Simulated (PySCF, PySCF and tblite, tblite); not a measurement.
# C9H12O2: conformers and averaged spectra, part 2 of 3

PySCF and tblite. Atoms count from 0.

## 4. GFN2-xTB relaxation, conformer 5

What the job is given:

```
{"job": {"xc": "GFN2-xTB", "basis": "xTB", "kind": "relax"}, "charge": 0, "multiplicity": 1}
C     -2.997200     0.380700     0.622200
C     -2.304300     0.704300    -0.480300
C     -1.283400    -0.157200    -1.208300
C     -0.930900    -1.510600    -0.627100
C     -0.029200    -1.417500     0.616200
C      1.142600    -0.498500     0.393000
O      2.182500    -0.760800     1.265300
C      3.362400     0.041200     1.190700
C      1.157300     0.445000    -0.556900
C     -0.033600     0.678100    -1.422200
O      0.025200     1.576800    -2.268300
H     -3.709800     1.095300     1.049000
H     -2.933100    -0.574500     1.131700
H     -2.465500     1.685500    -0.910300
H     -1.712100    -0.335600    -2.208400
H     -0.399800    -2.096200    -1.373800
H     -1.828700    -2.093000    -0.373900
H     -0.593200    -1.073400     1.481200
H      0.332900    -2.420000     0.856500
H      4.059600    -0.309100     1.959900
H      3.837300    -0.073400     0.215900
H      3.126900     1.090700     1.389800
H      1.989200     1.123400    -0.731900
```

What it wrote:

```text
step      E/eV     max force
  0    -910.82464    1.970
  1    -910.89118    1.628
  2    -910.92704    0.406
  3    -910.93966    0.306
  4    -910.95772    0.345
  5    -910.96695    0.282
  6    -910.97391    0.158
  7    -910.97704    0.153
  8    -910.97939    0.150
  9    -910.98139    0.090
 10    -910.98310    0.086
 11    -910.98473    0.103
 12    -910.98664    0.102
 13    -910.98834    0.082
 14    -910.98952    0.094
 15    -910.99036    0.094
 16    -910.99123    0.082
 17    -910.99223    0.060
 18    -910.99320    0.065
 19    -910.99403    0.079
 20    -910.99483    0.085
 21    -910.99572    0.085
 22    -910.99672    0.076
 23    -910.99769    0.087
 24    -910.99850    0.096
 25    -910.99918    0.071
 26    -910.99977    0.049
 27    -911.00024    0.049
 28    -911.00059    0.049
 29    -911.00085    0.035
 30    -911.00085    0.035
 31    -911.00096    0.026
 32    -911.00117    0.042
 33    -911.00126    0.046
 34    -911.00144    0.066
 35    -911.00171    0.059
 36    -911.00188    0.037
 37    -911.00215    0.038
 38    -911.00241    0.056
 39    -911.00266    0.053
 40    -911.00286    0.036
 41    -911.00306    0.033
 42    -911.00325    0.035
 43    -911.00340    0.035
 44    -911.00351    0.033
 45    -911.00361    0.026
 46    -911.00369    0.021
 47    -911.00376    0.022
 48    -911.00385    0.023
 49    -911.00397    0.028
 50    -911.00412    0.034
 51    -911.00426    0.028
 52    -911.00441    0.030
 53    -911.00458    0.031
 54    -911.00479    0.051
 55    -911.00501    0.053
 56    -911.00519    0.036
 57    -911.00532    0.041
 58    -911.00546    0.036
 59    -911.00564    0.040
 60    -911.00582    0.039
 61    -911.00595    0.020
 62    -911.00604    0.019
 63    -911.00609    0.020
 64    -911.00614    0.017
 65    -911.00618    0.014
 66    -911.00621    0.013
 67    -911.00624    0.012
 68    -911.00627    0.009
 69    -911.00628    0.009
 70    -911.00630    0.010
 71    -911.00631    0.010
 72    -911.00633    0.010
 73    -911.00634    0.009
 74    -911.00636    0.012
 75    -911.00639    0.012
 76    -911.00641    0.014
 77    -911.00643    0.012
 78    -911.00645    0.009
 79    -911.00647    0.012
 80    -911.00649    0.010
 81    -911.00651    0.007
 82    -911.00652    0.006
 83    -911.00652    0.007
 84    -911.00653    0.009
 85    -911.00654    0.007
 86    -911.00655    0.005
 87    -911.00655    0.004
 88    -911.00655    0.004
```

The energy fell by 0.182 eV, and the atoms moved 0.12 Å (root mean square).

GFN2-xTB relaxation, conformer 6:

What the job is given:

```
{"job": {"xc": "GFN2-xTB", "basis": "xTB", "kind": "relax"}, "charge": 0, "multiplicity": 1}
C     -3.258300     1.446000    -0.225600
C     -2.881900     0.180100    -0.383500
C     -1.453300    -0.337700    -0.542300
C     -0.925800    -0.786300     0.802700
C      0.487000    -1.355500     0.696900
C      1.415000    -0.424400    -0.045400
O      2.742300    -0.641100     0.280500
C      3.739200     0.177200    -0.325700
C      0.974400     0.507300    -0.895500
C     -0.481700     0.638100    -1.210500
O     -0.805300     1.467900    -2.065000
H     -4.321400     1.694200    -0.107200
H     -2.567900     2.277000    -0.219300
H     -3.644300    -0.594300    -0.362400
H     -1.514900    -1.189100    -1.221800
H     -1.581600    -1.559700     1.257300
H     -0.914100     0.051900     1.520400
H      0.870900    -1.549400     1.699300
H      0.467800    -2.314900     0.173100
H      3.599700     1.226100    -0.054300
H      4.707000    -0.139600     0.048900
H      3.727700     0.044300    -1.415500
H      1.614700     1.208800    -1.418300
```

What it wrote:

```text
step      E/eV     max force
  0    -910.78744    1.673
  1    -910.85756    1.616
  2    -910.88697    0.448
  3    -910.89919    0.284
  4    -910.91735    0.386
  5    -910.92579    0.283
  6    -910.93257    0.155
  7    -910.93615    0.136
  8    -910.93932    0.170
  9    -910.94187    0.133
 10    -910.94403    0.105
 11    -910.94608    0.127
 12    -910.94798    0.126
 13    -910.94967    0.087
 14    -910.95077    0.077
 15    -910.95160    0.067
 16    -910.95248    0.080
 17    -910.95342    0.067
 18    -910.95418    0.054
 19    -910.95470    0.049
 20    -910.95510    0.049
 21    -910.95553    0.042
 22    -910.95600    0.052
 23    -910.95640    0.045
 24    -910.95669    0.039
 25    -910.95669    0.039
 26    -910.95682    0.034
 27    -910.95711    0.034
 28    -910.95719    0.050
 29    -910.95732    0.045
 30    -910.95749    0.035
 31    -910.95759    0.029
 32    -910.95774    0.030
 33    -910.95789    0.038
 34    -910.95804    0.031
 35    -910.95818    0.036
 36    -910.95832    0.033
 37    -910.95847    0.041
 38    -910.95866    0.042
 39    -910.95887    0.033
 40    -910.95908    0.029
 41    -910.95925    0.027
 42    -910.95941    0.033
 43    -910.95959    0.033
 44    -910.95979    0.030
 45    -910.95996    0.024
 46    -910.96009    0.023
 47    -910.96023    0.027
 48    -910.96039    0.038
 49    -910.96058    0.036
 50    -910.96076    0.024
 51    -910.96090    0.025
 52    -910.96103    0.022
 53    -910.96116    0.027
 54    -910.96127    0.021
 55    -910.96137    0.022
 56    -910.96150    0.027
 57    -910.96169    0.038
 58    -910.96195    0.048
 59    -910.96224    0.045
 60    -910.96251    0.039
 61    -910.96277    0.035
 62    -910.96304    0.042
 63    -910.96336    0.048
 64    -910.96368    0.049
 65    -910.96400    0.052
 66    -910.96429    0.043
 67    -910.96437    0.072
 68    -910.96473    0.035
 69    -910.96490    0.033
 70    -910.96522    0.032
 71    -910.96541    0.038
 72    -910.96566    0.039
 73    -910.96586    0.032
 74    -910.96604    0.031
 75    -910.96624    0.032
 76    -910.96646    0.035
 77    -910.96662    0.023
 78    -910.96673    0.026
 79    -910.96681    0.027
 80    -910.96690    0.024
 81    -910.96698    0.021
 82    -910.96704    0.018
 83    -910.96709    0.016
 84    -910.96715    0.022
 85    -910.96722    0.023
 86    -910.96730    0.015
 87    -910.96735    0.016
 88    -910.96739    0.015
 89    -910.96743    0.012
 90    -910.96745    0.011
 91    -910.96747    0.012
 92    -910.96749    0.012
 93    -910.96751    0.010
 94    -910.96752    0.010
 95    -910.96754    0.012
 96    -910.96757    0.014
 97    -910.96760    0.013
 98    -910.96765    0.015
 99    -910.96770    0.017
100    -910.96775    0.017
101    -910.96779    0.015
102    -910.96782    0.013
103    -910.96785    0.011
104    -910.96786    0.009
105    -910.96788    0.008
106    -910.96789    0.006
107    -910.96790    0.005
108    -910.96790    0.005
109    -910.96790    0.005
110    -910.96791    0.002
```

Hardware: 1 thread of Intel Xeon Platinum 8488C, shared host.

The energy fell by 0.180 eV, and the atoms moved 0.18 Å (root mean square).

## 5. Shieldings, conformer 1: PBE0/6-31G*

What the job is given:

```
{"job": {"xc": "PBE0", "basis": "6-31G*", "kind": "nmr", "pop": true}, "charge": 0, "multiplicity": 1}
C     -3.345358    -0.002078     1.229298
C     -2.073439    -0.114068     0.894521
C     -1.449952     0.585773    -0.278070
C     -0.845675    -0.384259    -1.296596
C      0.298081    -1.190455    -0.692381
C      1.270447    -0.302121     0.025431
O      2.469738    -0.897018     0.168119
C      3.494413    -0.217691     0.861261
C      0.944600     0.929859     0.455481
C     -0.373230     1.514372     0.279736
O     -0.624454     2.661281     0.587266
H     -3.754855    -0.507351     2.087604
H     -4.030968     0.603240     0.659765
H     -1.402888    -0.714778     1.494183
H     -2.211927     1.204072    -0.761846
H     -0.470067     0.193835    -2.144129
H     -1.620884    -1.059156    -1.664154
H     -0.087776    -1.929869     0.014696
H      0.836873    -1.741498    -1.465810
H      3.766747     0.711175     0.352794
H      3.195369     0.005713     1.889001
H      4.347252    -0.894000     0.866710
H      1.663200     1.572005     0.941952
```

What it wrote:

```text
coarse grid: 19392 points
cycle   1  E = -499.9099572032  dE =  1.843e+00  |g| = 9.305e-01  |ddm| = 4.606e+00
cycle   2  E = -499.4258794085  dE =  4.841e-01  |g| = 1.784e+00  |ddm| = 3.037e+00
cycle   3  E = -500.0793316658  dE = -6.535e-01  |g| = 2.837e-01  |ddm| = 2.397e+00
cycle   4  E = -500.0970570626  dE = -1.773e-02  |g| = 8.719e-02  |ddm| = 3.734e-01
cycle   5  E = -500.0983076390  dE = -1.251e-03  |g| = 3.810e-02  |ddm| = 9.301e-02
cycle   6  E = -500.0986093559  dE = -3.017e-04  |g| = 8.514e-03  |ddm| = 3.710e-02
cycle   7  E = -500.0986244873  dE = -1.513e-05  |g| = 3.259e-03  |ddm| = 1.057e-02
cycle   8  E = -500.0986266872  dE = -2.200e-06  |g| = 1.105e-03  |ddm| = 3.518e-03
final grid: 187752 points
cycle   9  E = -500.0020147506  dE = -3.578e-05  |g| = 1.468e-02  |ddm| = 3.863e-02
cycle  10  E = -500.0019217860  dE =  9.296e-05  |g| = 2.613e-02  |ddm| = 3.642e-02
cycle  11  E = -500.0020599915  dE = -1.382e-04  |g| = 3.771e-03  |ddm| = 2.620e-02
cycle  12  E = -500.0020629709  dE = -2.979e-06  |g| = 5.658e-04  |ddm| = 3.422e-03
cycle  13  E = -500.0020630279  dE = -5.703e-08  |g| = 1.996e-04  |ddm| = 6.252e-04
cycle  14  E = -500.0020630356  dE = -7.688e-09  |g| = 5.691e-05  |ddm| = 2.345e-04
cycle  15  E = -500.0020630363  dE = -6.903e-10  |g| = 2.662e-05  |ddm| = 8.905e-05
converged SCF energy = -500.0020630363

GIAO shielding tensors (ppm)
atom      isotropic    diamagn.    paramagn.     s11        s22        s33       span
  0 C       83.041     256.233    -173.192    -15.232     96.324    168.030    183.262
  1 C       67.567     255.737    -188.170    -42.941     74.325    171.318    214.259
  2 C      143.403     247.880    -104.477    128.624    148.688    152.897     24.272
  3 C      167.060     246.475     -79.415    156.883    170.592    173.704     16.821
  4 C      169.579     250.223     -80.645    161.009    163.015    184.713     23.704
  5 C       29.252     251.946    -222.695    -63.111     35.127    115.739    178.850
  6 O      213.492     391.808    -178.316    114.638    222.659    303.179    188.541
  7 C      143.292     243.643    -100.352    114.954    127.034    187.888     72.934
  8 C       98.323     259.372    -161.049     41.473     93.520    159.977    118.504
  9 C       11.897     246.179    -234.282    -60.868    -18.798    115.358    176.226
 10 O     -240.666     396.956    -637.622   -782.619   -289.621    350.242   1132.861
 11 H       27.262      29.611      -2.349     24.336     26.092     31.357      7.021
 12 H       27.059      31.029      -3.969     23.627     26.296     31.255      7.628
 13 H       26.063      32.532      -6.468     22.922     24.068     31.200      8.279
 14 H       29.420      32.829      -3.409     26.844     28.695     32.720      5.876
 15 H       30.148      31.186      -1.037     25.617     29.262     35.566      9.949
 16 H       30.487      30.796      -0.309     25.979     29.390     36.091     10.112
 17 H       29.592      31.751      -2.159     25.957     29.042     33.778      7.821
 18 H       30.215      31.013      -0.798     25.316     30.157     35.173      9.857
 19 H       28.702      27.863       0.839     25.271     26.567     34.268      8.997
 20 H       28.767      28.177       0.590     25.521     26.611     34.170      8.649
 21 H       28.319      27.771       0.548     24.264     26.945     33.748      9.484
 22 H       27.480      32.359      -4.879     24.649     26.698     31.093      6.445
```

It took 36 s on 1 thread of Intel Xeon Platinum 8488C, shared host; peak memory 0.87 GiB.

This run: HOMO -6.39 eV, LUMO -0.69 eV; dipole 3.78 D.

## 6. Shieldings, conformer 2: PBE0/6-31G*

What the job is given:

```
{"job": {"xc": "PBE0", "basis": "6-31G*", "kind": "nmr", "pop": false}, "charge": 0, "multiplicity": 1}
C     -3.795367     0.634701    -0.454267
C     -2.769895    -0.035286     0.034438
C     -1.341729     0.199446    -0.352579
C     -0.682514    -1.079312    -0.873780
C      0.755484    -0.792637    -1.285772
C      1.506904    -0.163578    -0.150555
O      2.831034    -0.386067    -0.238497
C      3.683640     0.170400     0.739202
C      0.881162     0.532221     0.814894
C     -0.554891     0.761454     0.834447
O     -1.093538     1.389935     1.722099
H     -4.805481     0.440790    -0.136958
H     -3.668018     1.413804    -1.188355
H     -2.919656    -0.804136     0.780458
H     -1.302335     0.968730    -1.134788
H     -1.247611    -1.463893    -1.724884
H     -0.695663    -1.837840    -0.087785
H      1.274505    -1.703085    -1.590150
H      0.768686    -0.105745    -2.138025
H      3.456713    -0.227099     1.732160
H      4.693033    -0.118224     0.452067
H      3.603806     1.260643     0.758350
H      1.416978     0.971761     1.642531
```

What it wrote:

```text
coarse grid: 19392 points
cycle   1  E = -499.9088830468  dE =  1.840e+00  |g| = 9.323e-01  |ddm| = 4.610e+00
cycle   2  E = -499.4287046919  dE =  4.802e-01  |g| = 1.781e+00  |ddm| = 3.080e+00
cycle   3  E = -500.0813009931  dE = -6.526e-01  |g| = 2.736e-01  |ddm| = 2.420e+00
cycle   4  E = -500.0977290556  dE = -1.643e-02  |g| = 8.365e-02  |ddm| = 3.551e-01
cycle   5  E = -500.0988442138  dE = -1.115e-03  |g| = 3.702e-02  |ddm| = 8.987e-02
cycle   6  E = -500.0991180875  dE = -2.739e-04  |g| = 8.547e-03  |ddm| = 3.767e-02
cycle   7  E = -500.0991331074  dE = -1.502e-05  |g| = 3.258e-03  |ddm| = 1.100e-02
cycle   8  E = -500.0991353580  dE = -2.251e-06  |g| = 1.044e-03  |ddm| = 3.506e-03
final grid: 187752 points
cycle   9  E = -500.0026750487  dE = -3.770e-05  |g| = 1.454e-02  |ddm| = 3.940e-02
cycle  10  E = -500.0025871380  dE =  8.791e-05  |g| = 2.566e-02  |ddm| = 3.573e-02
cycle  11  E = -500.0027192432  dE = -1.321e-04  |g| = 3.615e-03  |ddm| = 2.535e-02
cycle  12  E = -500.0027219769  dE = -2.734e-06  |g| = 5.488e-04  |ddm| = 3.313e-03
cycle  13  E = -500.0027220294  dE = -5.257e-08  |g| = 1.940e-04  |ddm| = 6.221e-04
cycle  14  E = -500.0027220364  dE = -7.000e-09  |g| = 6.031e-05  |ddm| = 2.350e-04
cycle  15  E = -500.0027220373  dE = -8.256e-10  |g| = 2.463e-05  |ddm| = 9.094e-05
converged SCF energy = -500.0027220373

GIAO shielding tensors (ppm)
atom      isotropic    diamagn.    paramagn.     s11        s22        s33       span
  0 C       82.640     256.508    -173.868    -17.760     97.511    168.169    185.929
  1 C       63.388     252.527    -189.139    -46.496     70.574    166.085    212.581
  2 C      142.989     251.067    -108.078    130.700    140.522    157.745     27.044
  3 C      165.455     247.911     -82.456    151.791    167.672    176.903     25.112
  4 C      165.540     250.372     -84.832    159.477    162.560    174.584     15.107
  5 C       27.869     252.668    -224.799    -64.840     32.529    115.917    180.757
  6 O      212.876     390.889    -178.013    116.730    219.770    302.128    185.398
  7 C      143.217     243.911    -100.694    114.988    126.669    187.995     73.007
  8 C       97.518     259.776    -162.258     42.205     91.452    158.897    116.691
  9 C       11.141     246.300    -235.160    -61.000    -20.234    114.656    175.656
 10 O     -243.617     397.656    -641.272   -803.675   -294.179    367.004   1170.678
 11 H       27.240      27.921      -0.681     24.210     26.434     31.076      6.866
 12 H       27.232      32.400      -5.168     23.720     26.465     31.511      7.791
 13 H       26.451      29.972      -3.521     24.137     25.590     29.625      5.488
 14 H       29.549      34.385      -4.836     26.391     29.310     32.946      6.555
 15 H       30.515      31.433      -0.918     25.612     30.180     35.752     10.140
 16 H       30.409      32.282      -1.873     26.304     30.095     34.829      8.525
 17 H       30.145      31.075      -0.930     25.426     29.979     35.031      9.605
 18 H       29.806      31.559      -1.752     26.013     29.031     34.375      8.362
 19 H       28.731      28.180       0.551     25.366     26.614     34.212      8.846
 20 H       28.331      27.756       0.575     24.291     26.954     33.747      9.456
 21 H       28.775      28.043       0.732     25.524     26.595     34.205      8.681
 22 H       27.445      32.842      -5.398     24.629     26.626     31.079      6.450
```

Run time: 34 s. Hardware: 1 thread of Intel Xeon Platinum 8488C, shared host; peak memory 0.87 GiB.

Key values: HOMO -6.52 eV, LUMO -0.62 eV; dipole 3.82 D.

## 7. Shieldings, conformer 3: PBE0/6-31G*

What the job is given:

```
{"job": {"xc": "PBE0", "basis": "6-31G*", "kind": "nmr", "pop": false}, "charge": 0, "multiplicity": 1}
C     -1.701719    -1.105707     1.720873
C     -2.171676    -0.550423     0.620423
C     -1.673752     0.721439    -0.012835
C     -1.294411     0.478590    -1.476377
C     -0.131453    -0.503713    -1.547475
C      1.004075    -0.045881    -0.681374
O      2.178760    -0.564000    -1.084180
C      3.344335    -0.271699    -0.343940
C      0.821190     0.785781     0.359670
C     -0.483723     1.293485     0.746868
O     -0.626275     2.114620     1.630668
H     -2.122225    -2.014739     2.117405
H     -0.892306    -0.671004     2.282650
H     -2.996848    -1.010825     0.089235
H     -2.486576     1.456480     0.039495
H     -1.003407     1.425755    -1.935601
H     -2.150979     0.082667    -2.025240
H     -0.456363    -1.487914    -1.196232
H      0.231756    -0.620576    -2.569976
H      3.247799    -0.606335     0.692433
H      4.150202    -0.816911    -0.831723
H      3.563988     0.799338    -0.360347
H      1.644857     1.138557     0.961693
```

What it wrote:

```text
coarse grid: 19392 points
cycle   1  E = -499.9121595262  dE =  1.847e+00  |g| = 9.233e-01  |ddm| = 4.611e+00
cycle   2  E = -499.4628461353  dE =  4.493e-01  |g| = 1.736e+00  |ddm| = 2.980e+00
cycle   3  E = -500.0791425616  dE = -6.163e-01  |g| = 2.805e-01  |ddm| = 2.344e+00
cycle   4  E = -500.0965387058  dE = -1.740e-02  |g| = 8.181e-02  |ddm| = 3.689e-01
cycle   5  E = -500.0976444816  dE = -1.106e-03  |g| = 3.533e-02  |ddm| = 8.817e-02
cycle   6  E = -500.0978914228  dE = -2.469e-04  |g| = 8.987e-03  |ddm| = 3.687e-02
cycle   7  E = -500.0979088723  dE = -1.745e-05  |g| = 3.028e-03  |ddm| = 1.163e-02
cycle   8  E = -500.0979107355  dE = -1.863e-06  |g| = 1.050e-03  |ddm| = 3.293e-03
final grid: 187752 points
cycle   9  E = -500.0018330990  dE = -4.103e-05  |g| = 1.466e-02  |ddm| = 4.365e-02
cycle  10  E = -500.0017395214  dE =  9.358e-05  |g| = 2.618e-02  |ddm| = 3.660e-02
cycle  11  E = -500.0018783913  dE = -1.389e-04  |g| = 3.570e-03  |ddm| = 2.608e-02
cycle  12  E = -500.0018810289  dE = -2.638e-06  |g| = 5.676e-04  |ddm| = 3.298e-03
cycle  13  E = -500.0018810831  dE = -5.420e-08  |g| = 2.214e-04  |ddm| = 6.624e-04
cycle  14  E = -500.0018810927  dE = -9.604e-09  |g| = 5.921e-05  |ddm| = 2.683e-04
cycle  15  E = -500.0018810935  dE = -7.408e-10  |g| = 2.829e-05  |ddm| = 9.040e-05
converged SCF energy = -500.0018810935

GIAO shielding tensors (ppm)
atom      isotropic    diamagn.    paramagn.     s11        s22        s33       span
  0 C       83.496     258.763    -175.267    -19.357     91.308    178.538    197.895
  1 C       65.440     252.292    -186.852    -38.463     73.684    161.098    199.561
  2 C      147.693     248.414    -100.721    137.486    149.216    156.377     18.891
  3 C      167.108     247.137     -80.029    157.092    170.881    173.351     16.259
  4 C      168.817     251.093     -82.277    159.977    163.810    182.663     22.685
  5 C       28.376     251.604    -223.227    -64.985     33.706    116.409    181.394
  6 O      213.050     392.259    -179.209    116.004    220.380    302.768    186.764
  7 C      143.309     244.998    -101.689    115.003    126.937    187.987     72.985
  8 C       97.963     260.661    -162.698     43.495     91.067    159.326    115.832
  9 C        9.506     246.253    -236.747    -62.719    -26.476    117.713    180.432
 10 O     -254.287     398.014    -652.302   -816.291   -299.444    352.872   1169.163
 11 H       27.079      29.088      -2.010     24.303     26.289     30.645      6.342
 12 H       27.087      33.588      -6.501     23.963     25.619     31.678      7.715
 13 H       26.327      29.647      -3.320     24.021     26.140     28.820      4.799
 14 H       29.483      30.237      -0.754     26.148     28.115     34.185      8.038
 15 H       30.291      30.846      -0.554     26.491     28.744     35.639      9.149
 16 H       30.604      30.968      -0.364     26.155     28.755     36.903     10.748
 17 H       29.727      32.432      -2.705     26.047     29.659     33.474      7.428
 18 H       30.369      31.239      -0.869     25.368     30.303     35.437     10.070
 19 H       28.808      29.305      -0.497     25.436     26.824     34.165      8.729
 20 H       28.355      28.411      -0.056     24.256     26.965     33.844      9.589
 21 H       28.728      28.479       0.249     25.353     26.516     34.314      8.961
 22 H       27.447      33.595      -6.148     24.823     26.773     30.747      5.924
```

Wall time 34 s (1 thread of Intel Xeon Platinum 8488C, shared host); peak memory 0.88 GiB.

Key values: HOMO -6.52 eV, LUMO -0.63 eV; dipole 3.74 D.

(Part 2 of 3 ends here.)
